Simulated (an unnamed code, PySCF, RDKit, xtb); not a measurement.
# Which structure has the formula GeCSF?, part 2 of 2

Only the formula GeCSF is given (odd number of electrons). Aim: find the structure of lowest free energy at 298.15 K, then its properties.

xtb, the unnamed code and PySCF; isolated molecules.

### Step 13. Density, orbitals and dipole (PBE0/def2-TZVPD)

The input, input.yaml:

```yaml
crystal:
  periodic: [false, false, false]
  atoms:
    - {symbol: C, position_ang: [-0.194196, 0.683251, -0.462307]}
    - {symbol: F, position_ang: [0.114753, -2.004228, 0.321237]}
    - {symbol: Ge, position_ang: [0.710978, -0.996470, -1.040668]}
    - {symbol: S, position_ang: [-0.782637, 2.120017, -0.246452]}
basis:
  gaussian:
    orbitals: def2-TZVPD
magnetization:
  spin_polarized: true
  initial_magnetization: 1
hamiltonian:
  xc: pbe0
output:
  forces: true
  orbitals: {seedname: orbitals}
```

Run with:

```console
$ dft run input.yaml --threads 1 --pin off --max-ram 2610MiB --events-out events.jsonl --progress --plain --runs-dir runs
```

The program printed, cut to the lines that bear on the results:

```text
Warning: RAYON_NUM_THREADS=1 ignored (pool sized by the plan → 1); use --threads N
Functional definition: PBE0
  name "PBE0"
[...]
1112 factors; their error is unknown
[...]
mean field -71093.57841280 eV, -2612.6408177121 hartree, gradient 2.8e-5 eV, S^2 0.754258; 2 other end points of the search recorded, 0 dependent functions left out
[...]
reference -71093.57845326 eV, -2612.6408191991 hartree; 32, 31 occupied and 145, 146 virtual orbitals, 1112 factors
Total energy: -71093.57845326 eV, -2612.6408191991 hartree
Atom 0 at    -0.194196     0.683251    -0.462307 Å, force    -0.330735     0.906544     0.075257 eV/Å
Atom 1 at     0.114753    -2.004228     0.321237 Å, force     0.204256     0.436291    -0.508805 eV/Å
Atom 2 at     0.710978    -0.996470    -1.040668 Å, force    -0.440485     0.053951     0.635704 eV/Å
Atom 3 at    -0.782637     2.120017    -0.246452 Å, force     0.566964    -1.396786    -0.202156 eV/Å
Dipole moment:     0.071159     0.384400    -0.285117 e Å
```

It took 16 s on 1 thread of Arm Neoverse V2, shared host.

### Step 14. Frequencies after a tight-binding relaxation (GFN2-xTB)

The input, start.xyz:

```xyz
4
c088
C     -0.194196     0.683251    -0.462307
F      0.114753    -2.004228     0.321237
Ge     0.710978    -0.996470    -1.040668
S     -0.782637     2.120017    -0.246452
```

Run with:

```console
$ xtb start.xyz --gfn 2 --ohess tight --uhf 1
```

The program printed, cut to the lines that bear on the results:

```text
* xtb version 6.7.1
[...]
          :  # basis functions                  28          :
[...]
          :  # electrons                        21          :
[...]
          :  Hamiltonian                  GFN2-xTB          :
[...]
          :  net charge                          0          :
          :  unpaired electrons                  1          :
[...]
   *** convergence criteria satisfied after 17 iterations ***
[...]
   *** GEOMETRY OPTIMIZATION CONVERGED AFTER 7 ITERATIONS ***
[...]
   *** convergence criteria satisfied after 3 iterations ***
[...]
         ::                     SUMMARY                     ::
         :::::::::::::::::::::::::::::::::::::::::::::::::::::
         :: total energy             -12.031410233807 Eh    ::
         :: gradient norm              0.000086738477 Eh/a0 ::
         :: HOMO-LUMO gap              0.283084404670 eV    ::
         ::.................................................::
         :: SCC energy               -12.083392751049 Eh    ::
         :: -> isotropic ES           -0.002563999633 Eh    ::
         :: -> anisotropic ES          0.001577060524 Eh    ::
         :: -> anisotropic XC          0.002066983886 Eh    ::
         :: -> dispersion             -0.002745058125 Eh    ::
         :: repulsion energy           0.051982517242 Eh    ::
         :: add. restraining           0.000000000000 Eh    ::
         :: total charge               0.000000000000 e     ::
         :::::::::::::::::::::::::::::::::::::::::::::::::::::
[...]
        11        0.9958           -0.3322742              -9.0416 (HOMO)
        12        0.0042           -0.3218710              -8.7586 (LUMO)
[...]
     #   Z          covCN         q      C6AA      α(0)
     1   6          1.866    -0.075    33.181     9.304
     2   9          0.710    -0.299    12.324     4.145
     3  32          1.604     0.358   248.725    33.013
     4  16          0.981     0.016   138.519    19.906
[...]
molecular dipole:
                 x           y           z       tot (Debye)
 q only:        0.440       0.411      -0.851
   full:        0.538       0.396      -0.990       3.036
molecular quadrupole (traceless):
[...]
          | TOTAL ENERGY              -12.031410233807 Eh   |
          | TOTAL ENTHALPY            -12.019220240975 Eh   |
          | TOTAL FREE ENERGY         -12.057086015794 Eh   |
          | GRADIENT NORM               0.000086881122 Eh/α |
[...]
```

### Step 15. Electronic excitations (TD-B3LYP/def2-SVPD)

The input, calc.py:

```python
from pyscf import gto, dft, tdscf

system = gto.M(
    atom='C -0.194196 0.683251 -0.462307; F 0.114753 -2.004228 0.321237; Ge 0.710978 -0.996470 -1.040668; S -0.782637 2.120017 -0.246452',
    basis='def2-svpd',
    spin=1,
    max_memory=1860,
    verbose=3,
)

calc0 = dft.UKS(system)
calc0.xc = 'b3lyp'
calc0 = calc0.density_fit(auxbasis='def2-universal-jkfit')
calc0.grids.level = 2
calc0.max_cycle = 100
calc0.kernel()
if not calc0.converged:
    calc0 = calc0.newton().run(calc0.mo_coeff, calc0.mo_occ)

etot = calc0.e_tot
print('Final energy', etot)

td = tdscf.TDA(calc0)
td.nstates = 5
td.kernel()
td.analyze()
roots = td.e * 27.211386
osc = td.oscillator_strength()
print('state   eV      nm      f')
for i, (w, f) in enumerate(zip(roots, osc), 1):
    print('%3d %9.4f %8.1f %9.5f' % (i, w, 1239.842 / w, f))
```

Run with:

```console
$ OMP_NUM_THREADS=1 python calc.py
```

The program printed:

```text
WARN: HOMO -0.168225541302452 >= LUMO -0.16822554130245

converged SCF energy = -2612.69659061395  <S^2> = 0.75270485  2S+1 = 2.002703
Final energy -2612.6965906139535
Excitation energies (eV)
[0.75409661 2.91881595 2.95708925 3.09718195 3.75529129]

** Excitation energies and oscillator strengths **
state   eV      nm      f
  1    0.7541   1644.1   0.00010
  2    2.9188    424.8   0.00523
  3    2.9571    419.3   0.09097
  4    3.0972    400.3   0.00486
  5    3.7553    330.2   0.00107
```

The roots found:

```
excited state  energy (eV)  strength
            1        0.754    0.0001
            2        2.919    0.0052
            3        2.957    0.0910
            4        3.097    0.0049
            5        3.755    0.0011
```

### Step 16. The cation at the same geometry (PBE0/def2-TZVPD)

The input, input.yaml:

```yaml
crystal:
  periodic: [false, false, false]
  atoms:
    - symbol: C
      position_ang: [-0.194196, 0.683251, -0.462307]
    - symbol: F
      position_ang: [0.114753, -2.004228, 0.321237]
    - symbol: Ge
      position_ang: [0.710978, -0.996470, -1.040668]
    - symbol: S
      position_ang: [-0.782637, 2.120017, -0.246452]
basis:
  gaussian: {orbitals: def2-TZVPD}
total_charge: 1
hamiltonian: {xc: {name: PBE0}}
```

Run with:

```console
$ dft run input.yaml --threads 1 --pin off --max-ram 2610MiB --events-out events.jsonl --progress --plain --runs-dir runs
```

The program printed:

```text
Warning: RAYON_NUM_THREADS=1 ignored (pool sized by the plan → 1); use --threads N
[... 2 set-up lines as earlier in the session ...]
  parameter a = 0.25
  parameter kappa = 0.804
  parameter beta = 0.06672455060314922
  exchange = (1 - a)*pbe_x(kappa = kappa, mu = beta*pi^2/3) + a*exact_x
  correlation = pbe_c(beta = beta)
1112 factors; their error is unknown
mean field evaluation 1: about -71068.6537 eV, gradient 9.5e1 eV
mean field evaluation 2: about -70863.1622 eV, gradient 2.6e2 eV
mean field evaluation 4: about -71077.4023 eV, gradient 5.5e1 eV
mean field evaluation 8: about -71085.2460 eV, gradient 2.3e-1 eV
mean field evaluation 16: about -71085.5144 eV, gradient 4.4e-4 eV
mean field -71085.51444193 eV, -2612.3444722486 hartree, gradient 2.1e-5 eV, S^2 0.000000; 0 other end points of the search recorded, 0 dependent functions left out
reference -71085.51447367 eV, -2612.3444734149 hartree; 31, 31 occupied and 146, 146 virtual orbitals, 1112 factors
Total energy: -71085.51447367 eV, -2612.3444734149 hartree
```

Wall time 6 s (1 thread of Arm Neoverse V2, shared host).

Difference from the parent: 8.06 eV. Only this spin of the product was run; a higher spin can lie lower.

### Step 17. The anion at the same geometry (PBE0/def2-TZVPD)

The input, input.yaml:

```yaml
crystal:
  periodic: [false, false, false]
  atoms:
    - {symbol: C, position_ang: [-0.194196, 0.683251, -0.462307]}
    - {symbol: F, position_ang: [0.114753, -2.004228, 0.321237]}
    - {symbol: Ge, position_ang: [0.710978, -0.996470, -1.040668]}
    - {symbol: S, position_ang: [-0.782637, 2.120017, -0.246452]}
basis:
  gaussian:
    orbitals: def2-TZVPD
total_charge: -1
hamiltonian:
  xc: pbe0
scf:
  lower_state_search: off
```

Run with:

```console
$ dft run input.yaml --threads 1 --pin off --max-ram 2610MiB --events-out events.jsonl --progress --plain --runs-dir runs
```

The program printed, cut to the lines that bear on the results:

```text
Warning: RAYON_NUM_THREADS=1 ignored (pool sized by the plan → 1); use --threads N
[... 2 set-up lines as earlier in the session ...]
[...]
1112 factors; their error is unknown
[...]
mean field -71095.13493569 eV, -2612.6980188732 hartree, gradient 1.6e-6 eV, S^2 0.000000; 0 other end points of the search recorded, 0 dependent functions left out
reference -71095.13497638 eV, -2612.6980203688 hartree; 32, 32 occupied and 145, 145 virtual orbitals, 1112 factors
Total energy: -71095.13497638 eV, -2612.6980203688 hartree
Checks for a lower state left out: stability, starts, cluster_reference, orbital_swaps, neighbouring_geometries, increment
```

It took 3.9 s on 1 thread of Arm Neoverse V2, shared host.

Parent less the species with the added electron: 1.56 eV.

### Step 18. The quartet at the same geometry (PBE0/def2-TZVPD)

Edit input.yaml of step 17 so:

```diff
@@ -8,8 +8,4 @@
 basis:
-  gaussian:
-    orbitals: def2-TZVPD
-total_charge: -1
-hamiltonian:
-  xc: pbe0
-scf:
-  lower_state_search: off
+  gaussian: {orbitals: def2-TZVPD}
+magnetization: {spin_polarized: true, initial_magnetization: 3}
+hamiltonian: {xc: pbe0}
```

Run with:

```console
$ dft run input.yaml --threads 1 --pin off --max-ram 2610MiB --events-out events.jsonl --progress --plain --runs-dir runs
```

The program printed, cut to the lines that bear on the results:

```text
Warning: RAYON_NUM_THREADS=1 ignored (pool sized by the plan → 1); use --threads N
[... 7 set-up lines as earlier in the session ...]
1112 factors; their error is unknown
mean field evaluation 1: about -71080.6613 eV, gradient 4.4e1 eV
mean field evaluation 2: about -71013.8681 eV, gradient 1.0e2 eV
mean field evaluation 4: about -71089.0725 eV, gradient 1.6e1 eV
mean field evaluation 8: about -71090.5284 eV, gradient 4.0e-1 eV
mean field evaluation 16: about -71090.8061 eV, gradient 4.7e-3 eV
mean field evaluation 32: about -71090.2125 eV, gradient 3.7e0 eV
mean field -71090.80610530 eV, -2612.5389372905 hartree, gradient 4.2e-5 eV, S^2 3.760308; 4 other end points of the search recorded, 0 dependent functions left out
reference -71090.80614927 eV, -2612.5389389066 hartree; 33, 30 occupied and 144, 147 virtual orbitals, 1112 factors
Total energy: -71090.80614927 eV, -2612.5389389066 hartree
```

It took 19 s on 1 thread of Arm Neoverse V2, shared host.

It lies 2.77 eV above the doublet.

### Step 19. Stability of the SCF solution (PBE0/def2-SVP)

The input, input.py:

```python
# [F][Ge]#[C][S]
from pyscf import gto, dft

mol = gto.M(
    atom=[
    ('C', (-0.194196, 0.683251, -0.462307)),
    ('F', (0.114753, -2.004228, 0.321237)),
    ('Ge', (0.710978, -0.996470, -1.040668)),
    ('S', (-0.782637, 2.120017, -0.246452)),
],
    max_memory=1860,
    verbose=3,
    basis='def2-svp',
    spin=1,
)

mf = dft.UKS(mol)
mf.xc = 'pbe0'
mf = mf.density_fit(auxbasis='def2-universal-jkfit')
mf.grids.level = 3
mf.max_cycle = 100
mf.kernel()
if not mf.converged:
    mf = mf.newton().run(mf.mo_coeff, mf.mo_occ)

e_tot = mf.e_tot
print('E(%s) = %.9f' % ('PBE0', e_tot))
mo_i, mo_e, stable_i, stable_e = mf.stability(internal=True, external=True, return_status=True)
print('stable: internal', stable_i, 'external', stable_e)
```

Run with:

```console
$ OMP_NUM_THREADS=1 python input.py
```

The program printed:

```text
WARN: HOMO -0.166611966633106 >= LUMO -0.166611966633104

converged SCF energy = -2612.06789836955  <S^2> = 0.75273618  2S+1 = 2.0027343
E(PBE0) = -2612.067898370
<class 'pyscf.df.df_jk.DFUKS'> wavefunction is stable in the internal stability analysis
<class 'pyscf.df.df_jk.DFUKS'> wavefunction is stable in the real -> complex stability analysis
<class 'pyscf.df.df_jk.DFUKS'> wavefunction has an UHF/UKS -> GHF/GKS instability
stable: internal True external False
```

The stability test raises a flag; for an open shell a flag towards a general spinor solution can be the free rotation of the spin.

### Step 20. What came out

The summary covers parts 1 to 2.

| quantity | value |
| --- | --- |
| lowest structure found | [F][Ge][C][S] ‡, doublet, Cs |
| next finalist | [F][C]1[S][Ge]1 ‡, doublet, 18.0 kcal/mol higher in G |
| share at equilibrium, among the finalists | 100.0 % |
| funnel | 26 starts, 7 minima at GFN2-xTB, 4 screening runs, 3 relaxed, 3 ranked |
| harmonic wavenumbers, lowest and highest (BLYP-D3(BJ)/def2-SVP) | 70 and 1279 cm⁻¹ |
| rotational constants, same geometry | 0.382, 0.05082, 0.04485 cm⁻¹ |
| dipole moment (PBE0/def2-TZVPD) | 2.32 D |
| HOMO energy (highest over α and β) (PBE0/def2-TZVPD) | -6.01 eV |
| LUMO energy (lowest over α and β) (PBE0/def2-TZVPD) | -3.38 eV |
| lowest excitation (TD-B3LYP/def2-SVPD) | 0.75 eV (f = 0.000) |
| strongest of the states computed, same level | 2.96 eV (f = 0.091) |
| vertical ionisation energy (to the singlet cation) | 8.06 eV |
| vertical electron affinity | 1.56 eV |
| vertical quartet less doublet | +2.77 eV |

The search ends on `[F][Ge][C][S]` ‡. Among the finalists first place is clear (18.0 kcal/mol); structures outside the list aren't covered. The stability test raises a flag; for an open shell a flag towards a general spinor solution can be the free rotation of the spin. Lowest found is not proven lowest: the search is finite, and each finalist counts with one conformer.

‡ marks the bonded skeleton alone, with all bonds drawn single: no Lewis structure was assigned that passes a check against the bond lengths.
